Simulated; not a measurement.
# NdAg3Sb2: a trial structure relaxed, part 2 of 3

Aim: relax a trial structure of NdAg3Sb2 and see where it ends.

DFT PBE, scalar-relativistic, plane waves, PAW; 4f electrons in the core of a trivalent norm-conserving potential.

## Step 3: Coarse relaxation

Contents of input.yaml:

```yaml
crystal:
  lattice:
    - [4.16877878, 0.0, 0.0]
    - [-2.08438939, 3.61026833, 0.0]
    - [0.0, 0.0, 9.95462041]
  atoms:
    - { symbol: Nd, position: [0.0, 0.0, 0.5] }
    - { symbol: Ag, position: [0.0, 0.0, 0.25881551] }
    - { symbol: Ag, position: [0.0, 0.0, 0.74118449] }
    - { symbol: Ag, position: [0.0, 0.0, 0.0] }
    - { symbol: Sb, position: [0.33333333, 0.66666667, 0.5] }
    - { symbol: Sb, position: [0.66666667, 0.33333333, 0.5] }
basis:
  ecutwfc: 660
kpoints:
  mp_grid: { grid: [6, 6, 2] }
hamiltonian:
  xc: pbe
  pseudopotentials:
    kind: paw
    paw: { Nd: "pseudopotentials/pbe/nc/lanthanide_3plus/Nd.nc.paw" }
scf:
  occupations: { method: gaussian, width: 0.1 }
  lower_state_search: "off"
output:
  forces: true
  stress: true
  eigenvalues: true
relax:
  adjacent_minimum: "off"
  f_tol: 0.04
  max_steps: 70
  cell: { stress_tol: 0.4 }
```

Started as:

```sh
$ dft run input.yaml --threads 1 --pin off --max-ram 2560MiB --backend cpu --events-out ev --progress --plain --runs-dir out
```

The log of the run:

```text
Warning: RAYON_NUM_THREADS=1 ignored (pool sized by the plan → 1); use --threads N
Nd: read from a norm-conserving record beside PAW files; such a site has no one-centre terms, and under a hybrid no exact exchange with its core (scaled_semilocal), whatever hamiltonian.pseudopotentials.frozen_core_exchange says
Engine: dft, x86_64-unknown-linux-gnu
Pseudopotentials: kind: paw
Pseudopotential: Nd, nc, valence charge 11, recommended cutoff 653.07327 eV (normal), <dir>
Pseudopotential: Ag, paw, valence charge 19, recommended cutoff 420 eV (normal), Ag.paw
Pseudopotential: Sb, paw, valence charge 15, recommended cutoff 420 eV (normal), Sb.paw
Functional definition: PBE
  parameter kappa = 0.804
  parameter beta = 0.06672455060314922
  exchange = pbe_x(kappa = kappa, mu = beta*pi^2/3)
  correlation = pbe_c(beta = beta)
Crystal: 6 atoms, lattice volume = 149.821 Å³
Basis set: ecut = 660 eV, 5783 PW (Γ), exchange–correlation on 72×72×180 points (8 copies of the dense FFT grid, shifted against one another)
Bands: 59, of which v1, the nominal top of the filled ones, is band 49 counted from 1 (48 counted from 0)
Symmetry: 24 space group operations
Space group: P6/mmm (ITA 191), of the structure as read, at distance tolerance 5.3e-5 Å
k-points: 14 of 72
Non-local potential: Nd, projectors of the file, l = 0: 2, l = 1: 2, l = 2: 2, l = 3: 1
Non-local potential: Ag, projectors of the file, l = 0: 3, l = 1: 2, l = 2: 2, l = 3: 1
Non-local potential: Sb, projectors of the file, l = 0: 2, l = 1: 2, l = 2: 2, l = 3: 2
PAW form: soft (Blöchl's): semilocal exchange-correlation on the pseudo side does not see the compensation charge
PAW one-centre angular grid: Ag, 590 points (default); XC on 64 Gauss nodes
PAW one-centre angular grid: Sb, 590 points (default); XC on 64 Gauss nodes
Initial density: superposition of atomic densities (chi_scale 0.1, normalization cell, long waves kept (reshape's long-wave potential 0.19 eV rms))
Initial wavefunctions: pseudopotential atomic-orbital guess
Functional: x = pbe(κ = 0.804, μ = 0.2195149727645171), c = pbe(β = 0.06672455060314922)
SCF iter   1: F=—  HF=-36770.789338 eV  |F-HF|=—  |Δ(HF+E_count)|=         —  Δρ=1.33e-1  dr2=1.78e2  ethr=3.10e-3  ⟨swp⟩=9.3  Hψ=3960  notcnv=0  defer=7
preconditioner: auto → LDOS  [metal: Δε(μ)=0.047 eV  Ē_g=7.240 eV  σ=0.100 eV  W_gap=0.26  n_scr=38 (ndim 8)  ℏωp=20.6 eV  f_vac=0.196  D(μ)=9.88/eV (n_scr^D=94)  β→1.0]
SCF iter   2: F=—  HF=-36762.556573 eV  |F-HF|=—  |Δ(HF+E_count)|=    8.23e0  Δρ=9.95e-2  dr2=1.68e1  ethr=3.10e-3  ⟨swp⟩=4.4  Hψ=2306  notcnv=0  defer=44
SCF iter   3: F=—  HF=-36757.391836 eV  |F-HF|=—  |Δ(HF+E_count)|=    5.16e0  Δρ=3.56e-2  dr2=4.18e0  ethr=3.10e-3  ⟨swp⟩=3.8  Hψ=2054  notcnv=0  defer=42
SCF iter   4: F=—  HF=-36757.067846 eV  |F-HF|=—  |Δ(HF+E_count)|=   3.24e-1  Δρ=2.76e-2  dr2=1.05e0  ethr=3.10e-3  ⟨swp⟩=2.4  Hψ=1726  notcnv=0  defer=47
SCF iter   5: F=—  HF=-36756.791282 eV  |F-HF|=—  |Δ(HF+E_count)|=   2.77e-1  Δρ=5.07e-3  dr2=5.29e-2  ethr=1.07e-3  ⟨swp⟩=2.4  Hψ=1538  notcnv=0  defer=47
SCF iter   6: F=—  HF=-36756.788096 eV  |F-HF|=—  |Δ(HF+E_count)|=   3.19e-3  Δρ=3.16e-3  dr2=1.02e-2  ethr=5.40e-5  ⟨swp⟩=2.1  Hψ=1547  notcnv=0  defer=45
SCF iter   7: F=—  HF=-36756.787996 eV  |F-HF|=—  |Δ(HF+E_count)|=   9.95e-5  Δρ=1.48e-3  dr2=1.78e-3  ethr=1.04e-5  ⟨swp⟩=2.0  Hψ=1147  notcnv=0  defer=45
SCF iter   8: F=—  HF=-36756.788315 eV  |F-HF|=—  |Δ(HF+E_count)|=   3.19e-4  Δρ=6.93e-4  dr2=4.07e-4  ethr=1.81e-6  ⟨swp⟩=2.0  Hψ=1075  notcnv=0  defer=45
SCF iter   9: F=—  HF=-36756.788321 eV  |F-HF|=—  |Δ(HF+E_count)|=   5.28e-6  Δρ=3.38e-4  dr2=1.46e-4  ethr=4.15e-7  ⟨swp⟩=2.0  Hψ=1297  notcnv=0  defer=45
SCF iter  10: F=—  HF=-36756.788301 eV  |F-HF|=—  |Δ(HF+E_count)|=   1.94e-5  Δρ=8.22e-5  dr2=1.19e-5  ethr=1.49e-7  ⟨swp⟩=2.0  Hψ=1301  notcnv=0  defer=45
SCF iter  11: F=—  HF=-36756.788412 eV  |F-HF|=—  |Δ(HF+E_count)|=   1.11e-4  Δρ=3.73e-5  dr2=2.62e-6  ethr=1.22e-8  ⟨swp⟩=2.0  Hψ=1307  notcnv=0  defer=45
SCF iter  12: F=—  HF=-36756.788412 eV  |F-HF|=—  |Δ(HF+E_count)|=   4.27e-7  Δρ=1.90e-5  dr2=2.74e-7  ethr=2.67e-9  ⟨swp⟩=2.2  Hψ=1188  notcnv=0  defer=45
SCF iter  13: F=-36756.788412 eV  HF=-36756.788412 eV  |F-HF|=1.15e-8  |Δ(HF+E_count)|=   1.32e-8  Δρ=7.57e-6  dr2=3.19e-8  ethr=1.02e-10  ⟨swp⟩=15.1  Hψ=4478  notcnv=0
SCF 1 converged in 13 iterations: F = -36756.788412 eV  dr2 = 3.19e-8
relax step   1: F+E_penalty+E_count = -36756.78841155 eV  Δ(F+E_penalty+E_count) = +0.000e0 eV  max|allowed force component| = 4.016e0 eV/Å  Δτ_max = 0.0000 Å  P = +69.187 GPa  Ω = 149.821 Å³  (13 SCF iters, dr2 threshold 1.00e-7 eV, accepted)
Crystal: 6 atoms, lattice volume = 167.204 Å³
Basis set: ecut = 660 eV, 6349 PW (Γ), exchange–correlation on 72×72×180 points (8 copies of the dense FFT grid, shifted against one another)
Initial density: handed on by an earlier stage of this run
Initial wavefunctions: those handed on with the density
iter 1 solved again at ethr=3.06e-3 eV; its pass at ethr=3.10e-3 eV (dr2=2.99e0 eV) is discarded
SCF iter   1: F=—  HF=-36764.585740 eV  |F-HF|=—  |Δ(HF+E_count)|=         —  Δρ=1.66e-2  dr2=3.00e0  ethr=3.06e-3  ⟨swp⟩=1.3  Hψ=4542  notcnv=0
preconditioner: auto → LDOS  [insulator: Δε(μ)=0.268 eV  Ē_g=9.550 eV  σ=0.100 eV  W_gap=0.63  n_scr=38 (ndim 8)  ℏωp=20.7 eV  f_vac=0.229  D(μ)=3.12/eV (n_scr^D=22)  ε∞_Penn≈5.7  β→1.0]
SCF iter   2: F=—  HF=-36765.435536 eV  |F-HF|=—  |Δ(HF+E_count)|=   8.50e-1  Δρ=3.37e-2  dr2=9.96e0  ethr=3.06e-3  ⟨swp⟩=3.9  Hψ=1625  notcnv=0  defer=9  recentre
SCF iter   3: F=—  HF=-36764.265813 eV  |F-HF|=—  |Δ(HF+E_count)|=    1.17e0  Δρ=5.92e-3  dr2=1.23e-1  ethr=3.06e-3  ⟨swp⟩=2.9  Hψ=1374  notcnv=0  defer=52
SCF iter   4: F=—  HF=-36764.249679 eV  |F-HF|=—  |Δ(HF+E_count)|=   1.61e-2  Δρ=1.99e-3  dr2=9.91e-3  ethr=1.25e-4  ⟨swp⟩=2.1  Hψ=1271  notcnv=0  defer=45
SCF iter   5: F=—  HF=-36764.248825 eV  |F-HF|=—  |Δ(HF+E_count)|=   8.54e-4  Δρ=9.91e-4  dr2=1.48e-3  ethr=1.01e-5  ⟨swp⟩=2.0  Hψ=960  notcnv=0  defer=45
SCF iter   6: F=—  HF=-36764.248744 eV  |F-HF|=—  |Δ(HF+E_count)|=   8.09e-5  Δρ=4.27e-4  dr2=2.00e-4  ethr=1.51e-6  ⟨swp⟩=2.1  Hψ=1297  notcnv=0  defer=45
SCF iter   7: F=—  HF=-36764.248899 eV  |F-HF|=—  |Δ(HF+E_count)|=   1.55e-4  Δρ=2.75e-4  dr2=8.80e-5  ethr=2.05e-7  ⟨swp⟩=2.0  Hψ=1440  notcnv=0  defer=45
SCF iter   8: F=—  HF=-36764.248889 eV  |F-HF|=—  |Δ(HF+E_count)|=   1.02e-5  Δρ=1.29e-4  dr2=1.79e-5  ethr=8.98e-8  ⟨swp⟩=2.0  Hψ=1428  notcnv=0  defer=45
SCF iter   9: F=—  HF=-36764.248888 eV  |F-HF|=—  |Δ(HF+E_count)|=   1.12e-6  Δρ=6.58e-5  dr2=4.99e-6  ethr=1.83e-8  ⟨swp⟩=2.1  Hψ=1247  notcnv=0  defer=45
SCF iter  10: F=—  HF=-36764.248888 eV  |F-HF|=—  |Δ(HF+E_count)|=   3.38e-7  Δρ=2.55e-5  dr2=9.72e-7  ethr=5.09e-9  ⟨swp⟩=2.0  Hψ=1283  notcnv=0  defer=45
SCF iter  11: F=-36764.248887 eV  HF=-36764.248887 eV  |F-HF|=3.81e-8  |Δ(HF+E_count)|=   2.35e-7  Δρ=6.75e-6  dr2=7.35e-8  ethr=6.12e-10  ⟨swp⟩=13.2  Hψ=3744  notcnv=0
SCF 2 converged in 11 iterations: F = -36764.248887 eV  dr2 = 7.35e-8
relax step   2: F+E_penalty+E_count = -36764.24888728 eV  Δ(F+E_penalty+E_count) = -7.460e0 eV  max|allowed force component| = 2.262e0 eV/Å  Δτ_max = 0.0589 Å  P = +44.145 GPa  Ω = 167.204 Å³  energy of the carried Pulay correction = -2.760e-4 eV  (11 SCF iters, dr2 threshold 6.00e-7 eV, accepted)
Crystal: 6 atoms, lattice volume = 186.428 Å³
Basis set: ecut = 660 eV, 7195 PW (Γ), exchange–correlation on 72×72×180 points (8 copies of the dense FFT grid, shifted against one another)
iter 1 solved again at ethr=2.88e-3 eV; its pass at ethr=3.10e-3 eV (dr2=2.83e0 eV) is discarded
SCF iter   1: F=—  HF=-36769.562051 eV  |F-HF|=—  |Δ(HF+E_count)|=         —  Δρ=1.46e-2  dr2=2.82e0  ethr=2.88e-3  ⟨swp⟩=1.1  Hψ=4368  notcnv=0
preconditioner: auto → LDOS  [insulator: Δε(μ)=0.108 eV  Ē_g=9.149 eV  σ=0.100 eV  W_gap=0.55  n_scr=50 (ndim 8)  ℏωp=19.6 eV  f_vac=0.256  D(μ)=3.39/eV (n_scr^D=22)  ε∞_Penn≈5.6  β→1.0]
SCF iter   2: F=—  HF=-36769.461359 eV  |F-HF|=—  |Δ(HF+E_count)|=   1.01e-1  Δρ=1.61e-2  dr2=1.49e0  ethr=2.88e-3  ⟨swp⟩=3.0  Hψ=1468  notcnv=0  defer=4
SCF iter   3: F=—  HF=-36769.288853 eV  |F-HF|=—  |Δ(HF+E_count)|=   1.73e-1  Δρ=2.21e-3  dr2=1.29e-2  ethr=1.52e-3  ⟨swp⟩=2.0  Hψ=1281  notcnv=0  defer=46
SCF iter   4: F=—  HF=-36769.289054 eV  |F-HF|=—  |Δ(HF+E_count)|=   2.01e-4  Δρ=1.19e-3  dr2=3.35e-3  ethr=1.31e-5  ⟨swp⟩=2.0  Hψ=1109  notcnv=0  defer=48
SCF iter   5: F=—  HF=-36769.288687 eV  |F-HF|=—  |Δ(HF+E_count)|=   3.67e-4  Δρ=5.98e-4  dr2=9.49e-4  ethr=3.41e-6  ⟨swp⟩=2.0  Hψ=1067  notcnv=0  defer=48
SCF iter   6: F=—  HF=-36769.288603 eV  |F-HF|=—  |Δ(HF+E_count)|=   8.35e-5  Δρ=2.40e-4  dr2=7.87e-5  ethr=9.68e-7  ⟨swp⟩=2.0  Hψ=1093  notcnv=0  defer=48
SCF iter   7: F=—  HF=-36769.288736 eV  |F-HF|=—  |Δ(HF+E_count)|=   1.32e-4  Δρ=1.35e-4  dr2=2.56e-5  ethr=8.03e-8  ⟨swp⟩=2.1  Hψ=1342  notcnv=0  defer=48
SCF iter   8: F=—  HF=-36769.288731 eV  |F-HF|=—  |Δ(HF+E_count)|=   4.53e-6  Δρ=6.04e-5  dr2=4.96e-6  ethr=2.61e-8  ⟨swp⟩=2.0  Hψ=1421  notcnv=0  defer=48
SCF iter   9: F=-36769.288730 eV  HF=-36769.288730 eV  |F-HF|=1.15e-7  |Δ(HF+E_count)|=   1.15e-6  Δρ=1.85e-5  dr2=3.92e-7  ethr=6.12e-10  ⟨swp⟩=10.9  Hψ=4270  notcnv=0
SCF 3 converged in 9 iterations: F = -36769.288730 eV  dr2 = 3.92e-7
relax step   3: F+E_penalty+E_count = -36769.28872994 eV  Δ(F+E_penalty+E_count) = -5.040e0 eV  max|allowed force component| = 1.290e0 eV/Å  Δτ_max = 0.0405 Å  P = +27.970 GPa  Ω = 186.428 Å³  energy of the carried Pulay correction = -5.483e-4 eV  (9 SCF iters, dr2 threshold 6.00e-7 eV, accepted)
[... from here on, the SCF cycles and remarks between the steps are left out ...]
relax step   4: F+E_penalty+E_count = -36772.61373960 eV  Δ(F+E_penalty+E_count) = -3.325e0 eV  max|allowed force component| = 7.009e-1 eV/Å  Δτ_max = 0.0340 Å  P = +17.218 GPa  Ω = 206.998 Å³  energy of the carried Pulay correction = -8.077e-4 eV  (9 SCF iters, dr2 threshold 6.00e-7 eV, accepted)
relax step   5: F+E_penalty+E_count = -36774.71062698 eV  Δ(F+E_penalty+E_count) = -2.097e0 eV  max|allowed force component| = 3.695e-1 eV/Å  Δτ_max = 0.0278 Å  P = +9.684 GPa  Ω = 229.250 Å³  energy of the carried Pulay correction = -1.057e-3 eV  (10 SCF iters, dr2 threshold 6.00e-7 eV, accepted)
relax step   6: F+E_penalty+E_count = -36775.87542701 eV  Δ(F+E_penalty+E_count) = -1.165e0 eV  max|allowed force component| = 1.687e-1 eV/Å  Δτ_max = 0.0249 Å  P = +4.464 GPa  Ω = 253.591 Å³  energy of the carried Pulay correction = -1.300e-3 eV  (9 SCF iters, dr2 threshold 6.00e-7 eV, accepted)
relax step   7: F+E_penalty+E_count = -36776.35510728 eV  Δ(F+E_penalty+E_count) = -4.797e-1 eV  max|allowed force component| = 4.532e-3 eV/Å  Δτ_max = 0.0289 Å  P = +1.012 GPa  Ω = 280.339 Å³  energy of the carried Pulay correction = -1.536e-3 eV  (8 SCF iters, dr2 threshold 6.00e-7 eV, accepted)
relax step   8: F+E_penalty+E_count = -36776.39380516 eV  Δ(F+E_penalty+E_count) = -3.870e-2 eV  max|allowed force component| = 7.371e-3 eV/Å  Δτ_max = 0.0028 Å  P = -0.080 GPa  Ω = 292.013 Å³  energy of the carried Pulay correction = -1.631e-3 eV  (8 SCF iters, dr2 threshold 6.00e-7 eV, accepted)
relax step   9: F+E_penalty+E_count = -36776.63091065 eV  Δ(F+E_penalty+E_count) = -2.371e-1 eV  max|allowed force component| = 8.906e-3 eV/Å  Δτ_max = 0.0000 Å  P = +0.666 GPa  Ω = 292.013 Å³  stress off target by 8.45e-1 GPa  SCF on the basis re-selected at this cell (its energy is not comparable with the rows above)  (8 SCF iters)
relax step  10: F+E_penalty+E_count = -36776.65271286 eV  Δ(F+E_penalty+E_count) = -2.180e-2 eV  max|allowed force component| = 1.110e-3 eV/Å  Δτ_max = 0.0044 Å  P = +0.091 GPa  Ω = 300.366 Å³  energy of the carried Pulay correction = -6.808e-5 eV  (8 SCF iters, dr2 threshold 6.00e-7 eV, accepted)
iter 1 solved again at ethr=1.83e-7 eV; its pass at ethr=3.10e-3 eV (dr2=1.80e-4 eV) is discarded
SCF iter   1: F=—  HF=-36776.650456 eV  |F-HF|=—  |Δ(HF+E_count)|=         —  Δρ=5.36e-5  dr2=4.91e-7  ethr=1.83e-7  ⟨swp⟩=4.2  Hψ=5538  notcnv=0
preconditioner: auto → LDOS  [metal: Δε(μ)=0.018 eV  Ē_g=5.914 eV  σ=0.100 eV  W_gap=0.10  n_scr=56 (ndim 8)  ℏωp=14.5 eV  f_vac=0.351  D(μ)=5.96/eV (n_scr^D=36)  β→1.0]
SCF iter   2: F=—  HF=-36776.652768 eV  |F-HF|=—  |Δ(HF+E_count)|=   2.31e-3  Δρ=7.96e-6  dr2=3.43e-7  ethr=5.01e-10  ⟨swp⟩=3.4  Hψ=1869  notcnv=0
SCF iter   3: F=—  HF=-36776.652758 eV  |F-HF|=—  |Δ(HF+E_count)|=   1.05e-5  Δρ=5.06e-6  dr2=7.20e-8  ethr=3.50e-10  ⟨swp⟩=2.1  Hψ=1456  notcnv=0
SCF iter   4: F=—  HF=-36776.652760 eV  |F-HF|=—  |Δ(HF+E_count)|=   2.44e-6  Δρ=3.38e-6  dr2=1.67e-8  ethr=7.34e-11  ⟨swp⟩=2.0  Hψ=1113  notcnv=0
SCF iter   5: F=-36776.652768 eV  HF=-36776.652768 eV  |F-HF|=6.95e-8  |Δ(HF+E_count)|=   8.17e-6  Δρ=7.98e-7  dr2=2.79e-9  ethr=3.92e-12  ⟨swp⟩=5.7  Hψ=3420  notcnv=0
SCF 11 converged in 5 iterations: F = -36776.652768 eV  dr2 = 2.79e-9
relax step  11: F+E_penalty+E_count = -36776.65276846 eV  Δ(F+E_penalty+E_count) = -5.561e-5 eV  max|allowed force component| = 1.125e-3 eV/Å  Δτ_max = 0.0000 Å  P = +0.090 GPa  Ω = 300.366 Å³  stress off target by 1.13e-1 GPa  SCF on the basis re-selected at this cell (its energy is not comparable with the rows above)  (5 SCF iters)
basis re-selected at this cell: Δ(F+E_penalty+E_count) = -5.561e-5 eV, ΔP = -0.000 GPa vs the last step (what re-selecting the basis moved, of the pressure what is left beyond the Pulay correction that the steps carried, after the strain that the cell walked since its last selection, with what the two solves' SCF thresholds leave and, on support functions, any second-order correction that the steps lacked; it is no measure of the basis error at this ecutwfc). This SCF's stress stands 1.13e-1 GPa from its target on what of the cell is left free (relax.cell.stress_tol is 4.00e-1 GPa) and its largest allowed force component is 1.12e-3 eV/Å (relax.f_tol is 4.00e-2 eV/Å): within both
SCF converged after 5 iterations
Free energy (F): -36776.652768 eV
Harris-Foulkes:  -36776.652768 eV  (|F-HF|=6.95e-8)
Internal energy: -36776.622963 eV  (E = F + TS)
E sigma→0 (E₀):  -36776.637865 eV
Entropy (-TS):   -0.029806 eV (-4.968 meV/atom)
Fermi energy:    3.613949 eV
--- Per-component energies (eV) ---
  E_band       = -2088.874357
  E_kinetic    = 2239.072093
  E_local      = -18634.722024  (includes V_loc(G=0)·N_el)
  E_nonlocal   = 1020.569075
  E_hartree    = 8294.372545
  E_xc         = -1079.343580
  E_vxc        = -1067.292844  (∫ρ·V_xc dr)
  E_paw        = -20863.079144  (= ΣΔE_a)
  E_vpaw       = -2235.243881  (= ΣTr[D̂ρ^β])
  E_aug_tail   = -0.000011  (compensation charges beyond the density's cutoff)
  E_ewald      = -7753.491917
  E_smearing   = -0.029806  (= −TS)
  E_closure    = -0.000000  (closes the sum)
  Σ components = -36776.652768   (vs F -36776.652768, Δ=0.00e0)
--- Forces (eV/Å), atoms counted from 1 ---
  atom   1  Nd    -0.00000000    -0.00000000     0.00000000
  atom   2  Ag    -0.00000000     0.00000000     0.00112488
  atom   3  Ag     0.00000000    -0.00000000    -0.00112488
  atom   4  Ag     0.00000000     0.00000000     0.00000000
  atom   5  Sb    -0.00000000    -0.00000000     0.00000000
  atom   6  Sb     0.00000000     0.00000000    -0.00000000
  max |Σ_I F_I| component: 1.85e-17 eV/Å
--- Stress (GPa, compression-positive) ---
        0.113071      -0.000000       0.000000
       -0.000000       0.113071       0.000000
        0.000000       0.000000       0.044453
  P = ⅓ Tr σ = 0.0902 GPa (0.902 kbar)
--- Band table (eV; the first three rows and the last of 14) ---
  k-point 0: bands = ["-87.3414", "-87.3412", "-87.0751", "-50.9946", "-50.9764", "-50.7719", "-50.7719", "-50.7716", "-50.7716", "-50.6499", "-50.5415", "-50.5415", "-34.4271", "-25.1331", "-25.1054", "-25.1054", "-25.1050", "-25.1050", "-25.0840", "-25.0816", "-25.0816", "-25.0706", "-25.0706", "-15.6621", "-15.5581", "-15.5581", "-6.7279", "-3.1406", "-1.1199", "-0.2750", "-0.2750", "0.0047", "0.0047", "0.0234", "0.1636", "0.1636", "0.4486", "0.4486", "0.4558", "0.4558", "0.6978", "0.6978", "0.8788", "0.8788", "0.9578", "1.1926", "1.9375", "3.6013", "3.8316", "4.5904", "4.5904", "4.8847", "5.3057", "5.3057", "8.1446", "8.2048", "8.3086", "8.3086", "8.9720"]
  k-point 1: bands = ["-87.3414", "-87.3412", "-87.0751", "-50.9947", "-50.9763", "-50.7719", "-50.7719", "-50.7716", "-50.7716", "-50.6499", "-50.5415", "-50.5415", "-34.4271", "-25.1331", "-25.1054", "-25.1054", "-25.1050", "-25.1050", "-25.0840", "-25.0816", "-25.0816", "-25.0706", "-25.0706", "-15.6622", "-15.5581", "-15.5581", "-6.7279", "-3.1406", "-0.9674", "-0.2836", "-0.2416", "-0.2416", "0.0070", "0.0070", "0.0973", "0.0973", "0.3973", "0.3973", "0.5151", "0.5151", "0.6875", "0.6875", "0.9185", "0.9185", "0.9728", "1.2551", "2.4028", "2.5152", "4.6007", "4.6007", "4.8845", "5.2491", "5.2491", "5.5986", "6.0658", "8.4188", "8.7047", "8.7047", "8.9722"]
  k-point 2: bands = ["-87.3414", "-87.3412", "-87.0751", "-50.9946", "-50.9764", "-50.7719", "-50.7719", "-50.7716", "-50.7716", "-50.6499", "-50.5415", "-50.5415", "-34.4270", "-25.1339", "-25.1129", "-25.1123", "-25.1055", "-25.1039", "-25.0828", "-25.0818", "-25.0811", "-25.0640", "-25.0633", "-15.6614", "-15.5727", "-15.5620", "-6.5342", "-3.6346", "-1.1196", "-0.2864", "-0.2763", "0.0247", "0.0827", "0.1555", "0.2119", "0.3763", "0.4455", "0.4544", "0.4767", "0.6765", "0.7021", "0.8317", "0.8773", "0.9106", "0.9617", "1.3511", "2.0271", "3.5294", "3.7438", "3.8555", "4.3493", "4.5066", "5.2232", "5.5856", "7.3142", "8.0735", "8.1190", "8.5403", "9.0415"]
  k-point 13: bands = ["-87.3414", "-87.3412", "-87.0751", "-50.9947", "-50.9763", "-50.7719", "-50.7719", "-50.7716", "-50.7716", "-50.6499", "-50.5415", "-50.5415", "-34.4266", "-25.1323", "-25.1270", "-25.1270", "-25.1078", "-25.0934", "-25.0934", "-25.0790", "-25.0700", "-25.0700", "-25.0385", "-15.6590", "-15.5994", "-15.5994", "-5.2059", "-5.2059", "-0.9649", "-0.5200", "-0.2605", "-0.2479", "-0.2479", "0.0493", "0.0493", "0.4046", "0.4046", "0.4599", "0.4599", "0.6946", "0.6946", "0.9159", "0.9159", "1.1063", "2.4328", "2.4328", "2.6205", "2.9273", "3.0003", "3.0003", "5.1903", "5.8945", "6.3483", "6.3483", "6.9780", "6.9780", "7.0817", "7.0817", "7.0969"]
--- Relaxed structure (9 steps of the walk, 9 accepted, 2 SCFs on fresh bases) ---
  F+E_penalty+E_count = -36776.65276846 eV   max|allowed force component| = 1.125e-3 eV/Å   (the final SCF, on the basis selected at the relaxed cell)
  cell:  # Å, volume = 300.3663 Å³
    - [5.5535473826371975, -2.1667336318544124e-33, -3.562651659856522e-17]
    - [-2.7767736913185987, 4.809513114484392, 1.7813258299282613e-17]
    - [-8.507250391551835e-17, 9.144637945550671e-33, 11.245523572676456]
  atoms:
    - { symbol: Nd, position: [0.0, -2.595518579557881e-34, 0.5] }
    - { symbol: Ag, position: [9.86035363813881e-19, 6.94144933230554e-35, 0.2364994429704199] }
    - { symbol: Ag, position: [-9.860353638138817e-19, 6.941449332305523e-35, 0.7635005570295802] }
    - { symbol: Ag, position: [1.5502046285124514e-34, 2.0416844633846012e-34, 1.1617543107481195e-19] }
    - { symbol: Sb, position: [0.3333333333333333, 0.6666666666666666, 0.5] }
    - { symbol: Sb, position: [0.6666666666666666, 0.3333333333333333, 0.5] }
```

It took 7.4 min on 1 thread of Intel Xeon at 2.50GHz (Skylake/Cascade Lake), shared host; peak memory 0.88 GiB.

The steps of the relaxation:

```
step  E - E(step 1) (eV/cell)  largest force component (eV/Å)  pressure (GPa)  volume (Å³)
   1                   0.0000                          4.0161           69.19       149.82
   2                  -7.4605                          2.2619           44.15       167.20
   3                 -12.5003                          1.2899           27.97       186.43
   4                 -15.8253                          0.7009           17.22       207.00
   5                 -17.9222                          0.3695            9.68       229.25
   6                 -19.0870                          0.1687            4.46       253.59
   7                 -19.5667                          0.0045            1.01       280.34
   8                 -19.6054                          0.0074           -0.08       292.01
   9                 -19.8425                          0.0089            0.67       292.01
  10                 -19.8643                          0.0011            0.09       300.37
  11                 -19.8644                          0.0011            0.09       300.37
```

Step 1 is the start. Steps 9, 11 each repeat the geometry before them on a plane-wave basis chosen anew, so the energy can jump there without any move.

|  | before | after | change |
| --- | --- | --- | --- |
| a (Å) | 4.169 | 5.554 | +33.2 % |
| b (Å) | 4.169 | 5.554 | +33.2 % |
| c (Å) | 9.955 | 11.246 | +13.0 % |
| volume (Å³/atom) | 24.97 | 50.06 | +100.5 % |
| shortest distance (Å) | 2.401 | 2.660 | +10.8 % |
| space group (0.01 Å) | P6/mmm | P6/mmm | same |

Forces and stress were held to the start's 24 operations: a distortion of lower symmetry was not tested.

(Continued in part 3 of 3.)
